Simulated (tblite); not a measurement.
# doublet CH6AlNSi+: levels of theory compared

We compute a comparison of 3 runs (IPEA1-xTB, GFN2-xTB, GFN1-xTB) of doublet CH6AlNSi+. 

Program for the calculation: tblite 0.8.0.

31 further runs of the same task are left out: 31 set aside as unsound or not needed.

### 1 The molecule

CH6AlNSi+: 10 atoms, total charge +1, spin state doublet. SMILES of the parent species: `C=[N][AlH][SiH3]`. The shape comes from GFN2-xTB, which is rough for such elements, and wasn't checked as a minimum. That shape belongs to the parent species and isn't relaxed for this state.

Bond lengths: C1–N2 1.250 Å, N2–Al3 1.779 Å, Al3–Si4 2.425 Å, C1–H5 1.095 Å, C1–H6 1.096 Å, Al3–H7 1.564 Å, Si4–H8 1.480 Å, Si4–H9 1.482 Å, Si4–H10 1.482 Å. Some angles: C1–N2–Al3 179.2°, N2–Al3–Si4 123.2°, N2–C1–H5 122.7°, N2–C1–H6 122.3°, N2–Al3–H7 113.6°, Si4–Al3–H7 123.2°, Al3–Si4–H8 116.9°, Al3–Si4–H9 113.7°, Al3–Si4–H10 113.7°, H5–C1–H6 115.0°.

### 2 Energy and gradient at IPEA1-xTB (run 1)

Input file start.xyz:

```xyz
10

C     -1.743310     1.866480    -0.711050
N     -0.685810     1.213530    -0.576740
Al     0.831680     0.301760    -0.396990
Si     0.995180    -1.773910     0.846980
H     -1.794490     2.796020    -1.287460
H     -2.691370     1.543970    -0.266650
H      2.050160     0.963890    -1.120880
H      2.326800    -2.417550     0.904440
H      0.603750    -1.648090     2.271160
H      0.107410    -2.846090     0.337190
```

Input file xtb_job.py:

```python
import json
import numpy as np
from ase.io import read
from tblite.ase import TBLite
from ase.units import kJ, mol as mol_
from ase.units import Debye

molecule = read("start.xyz")
start = molecule.get_positions()

molecule.calc = TBLite(
    method="IPEA1-xTB",
    charge=1,
    multiplicity=2,
    accuracy=0.1,
    spin_polarization=1.0,
    verbosity=0,
)
print(f"E: {molecule.get_potential_energy() / (kJ / mol_):.6f} kJ/mol")
print(f"Dipole: {np.linalg.norm(molecule.get_dipole_moment()) / Debye:.4f} D")
print("Charges:", np.round(molecule.get_charges(), 4))
print("Forces (eV/angstrom):")
for a, F in zip(molecule, molecule.get_forces()):
    print(f"{a.symbol:<2} {F[0]:11.6f} {F[1]:11.6f} {F[2]:11.6f}")
json.dump(dict(energy=molecule.get_potential_energy(), forces=molecule.get_forces().tolist(), dipole=molecule.get_dipole_moment().tolist(), charges=molecule.get_charges().tolist(),
               symbols=molecule.get_chemical_symbols(), start=start.tolist(), final=molecule.positions.tolist()), open("results.json", "w"))
```

Launch:

```
$ python xtb_job.py
```

Output:

```text
E: -32325.266120 kJ/mol
Dipole: 2.9279 D
Charges: [ 0.1268 -0.1952  0.4134  0.3243  0.1416  0.1366  0.0181  0.0157  0.0094
  0.0095]
Forces (eV/angstrom):
C    -0.131008   -0.281502    0.155073
N    -0.262505    0.588691   -0.285778
Al    1.359700   -0.839715    0.171607
Si   -0.254753   -0.304059    0.254109
H    -0.040661   -0.185189    0.146354
H     0.090100    0.210014   -0.135682
H    -0.759395   -0.153816    0.291475
H    -0.307773    0.388883   -0.162828
H     0.088963    0.134751   -0.464137
H     0.217332    0.441942    0.029807
```

Run time: 0.77 s. Hardware: 1 thread of Intel Xeon at 2.70GHz, shared host; peak memory 0.09 GiB.

### 3 Energy and gradient at GFN2-xTB (run 2)

Input file run.py:

```python
"""GFN2-xTB energy and gradient"""
import json
import numpy as np
from tblite.interface import Calculator

symbols = ["C", "N", "Al", "Si", "H", "H", "H", "H", "H", "H"]
numbers = np.array([6, 7, 13, 14, 1, 1, 1, 1, 1, 1])
positions = np.array([
    [-1.743310, 1.866480, -0.711050],
    [-0.685810, 1.213530, -0.576740],
    [0.831680, 0.301760, -0.396990],
    [0.995180, -1.773910, 0.846980],
    [-1.794490, 2.796020, -1.287460],
    [-2.691370, 1.543970, -0.266650],
    [2.050160, 0.963890, -1.120880],
    [2.326800, -2.417550, 0.904440],
    [0.603750, -1.648090, 2.271160],
    [0.107410, -2.846090, 0.337190],
]) / 0.5291772

calc = Calculator("GFN2-xTB", numbers, positions, charge=1, uhf=1)
calc.set("accuracy", 0.1)
calc.add("spin-polarization", 1.0)
sp = calc.singlepoint()

print(f"total energy: {sp.get('energy'):.8f} Eh")
eps = np.atleast_2d(sp.get("orbital-energies")) * 27.211386
occ = np.atleast_2d(sp.get("orbital-occupations"))
filled = occ.sum(axis=0) if eps.shape[0] == 1 else occ[0]
homo = np.nonzero(filled > 0.5)[0].max()
print("  MO   occupation   energy/eV")
for i in range(max(0, homo - 4), min(eps.shape[1], homo + 5)):
    print(f"{i + 1:4d} {filled[i]:10.4f} {eps[0, i]:12.4f}")
mu = sp.get("dipole") * 2.541746
print(f"dipole: {np.linalg.norm(mu):.4f} D, components " + " ".join(f"{c:.4f}" for c in mu))
q = sp.get("charges")
g = sp.get("gradient")
print("atom     charge      dE/dx        dE/dy        dE/dz   (Eh/bohr)")
for i, s in enumerate(symbols):
    print(f"{s:<2}{i + 1:<3} {q[i]:9.4f} {g[i, 0]:12.7f} {g[i, 1]:12.7f} {g[i, 2]:12.7f}")
print(f"gradient norm {np.linalg.norm(g):.6f} Eh/bohr")
out = {k: np.asarray(sp.get(k)).tolist() for k in ("energy", "gradient", "charges", "dipole", "orbital-energies", "orbital-occupations")}
out.update(symbols=symbols, positions=(positions * 0.529177210903).tolist())
json.dump(out, open("results.json", "w"))
```

Launch:

```
$ python run.py
```

Output:

```text
------------------------------------------------------------
  cycle        total energy    energy error   density error
------------------------------------------------------------
      1     -10.21257270504  -1.0345605E+01   4.3406138E-01
      2     -10.34093468148  -1.2836198E-01   3.5027136E-01
      3     -10.37975901981  -3.8824338E-02   1.9760893E-01
      4     -10.43022898854  -5.0469969E-02   5.6310939E-02
      5     -10.41881802172   1.1410967E-02   6.6130755E-02
      6     -10.42642926012  -7.6112384E-03   5.0561898E-02
      7     -10.43551376768  -9.0845076E-03   1.6967989E-02
      8     -10.42587711257   9.6366551E-03   4.5905933E-02
      9     -10.43220772361  -6.3306110E-03   3.0773103E-02
     10     -10.43492828472  -2.7205611E-03   1.6672364E-02
     11     -10.43578031853  -8.5203381E-04   9.8434798E-03
     12     -10.43582243606  -4.2117526E-05   9.3989157E-03
     13     -10.43624082355  -4.1838750E-04   2.6739150E-04
     14     -10.43623977517   1.0483829E-06   4.9291632E-04
     15     -10.43624058295  -8.0777652E-07   2.6865923E-04
     16     -10.43624089912  -3.1617014E-07   5.1301458E-05
     17     -10.43624091075  -1.1632000E-08   1.4863370E-05
     18     -10.43624091112  -3.7361758E-10   1.3329562E-05
     19     -10.43624091186  -7.4062712E-10   3.6133761E-06
     20     -10.43624091184   1.7868373E-11   3.9635286E-06
     21     -10.43624091191  -6.3328898E-11   3.3909262E-07
------------------------------------------------------------

 total:                                   0.012 sec
total energy: -10.43624091 Eh
  MO   occupation   energy/eV
   7     1.0000     -17.0906
   8     1.0000     -16.4885
   9     1.0000     -16.4684
  10     1.0000     -15.2002
  11     1.0000     -15.0364
  12     0.0000     -12.5457
  13     0.0000     -11.4050
  14     0.0000     -11.3863
  15     0.0000     -11.0612
dipole: 0.9843 D, components 0.8623 -0.4687 0.0745
atom     charge      dE/dx        dE/dy        dE/dz   (Eh/bohr)
C 1      0.0827    0.0008362    0.0035797   -0.0016374
N 2     -0.1824   -0.0023809   -0.0054726    0.0037947
Al3      0.3629   -0.0016078   -0.0049096    0.0035231
Si4      0.4655    0.0012860    0.0221673   -0.0140638
H 5      0.1362   -0.0020938    0.0014996   -0.0007052
H 6      0.1218   -0.0014749   -0.0002286    0.0002379
H 7     -0.0060    0.0063434    0.0005487   -0.0019952
H 8      0.0176   -0.0053109   -0.0058718    0.0050147
H 9      0.0010    0.0015591   -0.0072458    0.0003338
H 10     0.0008    0.0028435   -0.0040669    0.0054975
gradient norm 0.032370 Eh/bohr
```

It took 0.18 s on 1 thread of Intel Xeon at 2.70GHz, shared host.

### 4 Energy and forces at GFN1-xTB (run 3)

Input file calc.py:

```python
import json
import numpy as np
from tblite.interface import Calculator
from tblite.interface import symbols_to_numbers

geometry = """
C     -1.743310     1.866480    -0.711050
N     -0.685810     1.213530    -0.576740
Al     0.831680     0.301760    -0.396990
Si     0.995180    -1.773910     0.846980
H     -1.794490     2.796020    -1.287460
H     -2.691370     1.543970    -0.266650
H      2.050160     0.963890    -1.120880
H      2.326800    -2.417550     0.904440
H      0.603750    -1.648090     2.271160
H      0.107410    -2.846090     0.337190
"""
lines = [l.split() for l in geometry.strip().splitlines()]
symbols = [l[0] for l in lines]
numbers = np.array(symbols_to_numbers(symbols))
positions = np.array([l[1:4] for l in lines], float) / 0.529177210903

xtb = Calculator("GFN1-xTB", numbers, positions, charge=1, uhf=1)
xtb.set("verbosity", 0)
xtb.set("accuracy", 0.1)
wfn = xtb.singlepoint()

print(f"Energy: {wfn.get('energy') * 27.211386:.8f} eV")
eps = np.atleast_2d(wfn.get("orbital-energies")) * 27.211386
occ = np.atleast_2d(wfn.get("orbital-occupations"))
filled = occ.sum(axis=0) if eps.shape[0] == 1 else occ[0]
homo = np.nonzero(filled > 0.5)[0].max()
print("  MO   occupation   energy/eV")
for i in range(max(0, homo - 4), min(eps.shape[1], homo + 5)):
    print(f"{i + 1:4d} {filled[i]:10.4f} {eps[0, i]:12.4f}")
mu = wfn.get("dipole") * 2.541746
print(f"dipole: {np.linalg.norm(mu):.4f} D, components " + " ".join(f"{c:.4f}" for c in mu))
q = wfn.get("charges")
g = wfn.get("gradient")
print("atom     charge      dE/dx        dE/dy        dE/dz   (Eh/bohr)")
for i, s in enumerate(symbols):
    print(f"{s:<2}{i + 1:<3} {q[i]:9.4f} {g[i, 0]:12.7f} {g[i, 1]:12.7f} {g[i, 2]:12.7f}")
print(f"gradient norm {np.linalg.norm(g):.6f} Eh/bohr")
out = {k: np.asarray(wfn.get(k)).tolist() for k in ("energy", "gradient", "charges", "dipole", "orbital-energies", "orbital-occupations")}
out.update(symbols=symbols, positions=(positions * 0.529177210903).tolist())
json.dump(out, open("results.json", "w"))
```

Launch:

```
$ python calc.py
```

Output:

```text
Energy: -303.62155312 eV
  MO   occupation   energy/eV
   7     2.0000     -18.1859
   8     2.0000     -17.4256
   9     2.0000     -17.4093
  10     2.0000     -16.2892
  11     1.0000     -15.3270
  12     0.0000     -12.9622
  13     0.0000     -11.4097
  14     0.0000     -11.0223
  15     0.0000     -10.9829
dipole: 2.5534 D, components -0.3256 2.1907 -1.2707
atom     charge      dE/dx        dE/dy        dE/dz   (Eh/bohr)
C 1      0.2247    0.0021802    0.0052769   -0.0031277
N 2     -0.2694    0.0118373   -0.0181762    0.0081175
Al3      0.4952   -0.0245243    0.0216346   -0.0071670
Si4      0.4126    0.0041338    0.0053720   -0.0043977
H 5      0.1074   -0.0003943    0.0000912   -0.0002139
H 6      0.0970    0.0013572   -0.0012948    0.0001964
H 7     -0.0244    0.0052763   -0.0048260    0.0016317
H 8     -0.0098   -0.0016762   -0.0037459    0.0027644
H 9     -0.0167    0.0006527   -0.0027976    0.0000626
H 10    -0.0167    0.0011573   -0.0015344    0.0021338
gradient norm 0.043168 Eh/bohr
```

Wall time 0.16 s (1 thread of Intel Xeon at 2.70GHz, shared host).

### 5 Overview of the runs

| run | level | spin polarization | energy (Eh) | largest force (eV/Å) | wall time |
| --- | --- | --- | --- | --- | --- |
| 1 | IPEA1-xTB | 1 | -12.312044 | 1.607 | 0.77 s |
| 2 | GFN2-xTB | 1 | -10.436241 | 1.352 | 0.18 s |
| 3 | GFN1-xTB | – | -11.157886 | 1.722 | 0.16 s |

### 6 Outcome

| quantity | value |
| --- | --- |
| run 3: total energy | -11.15789 Eh |
| run 3: HOMO energy (as the program lists it) | -15.33 eV |
| run 3: LUMO energy (as the program lists it) | -12.96 eV |
| run 3: largest force on an atom | 1.722 eV/Å |

Force-field and semi-empirical energies have zeros of their own, so their totals don't compare. All runs together took 1.1 s, the longest 0.77 s.
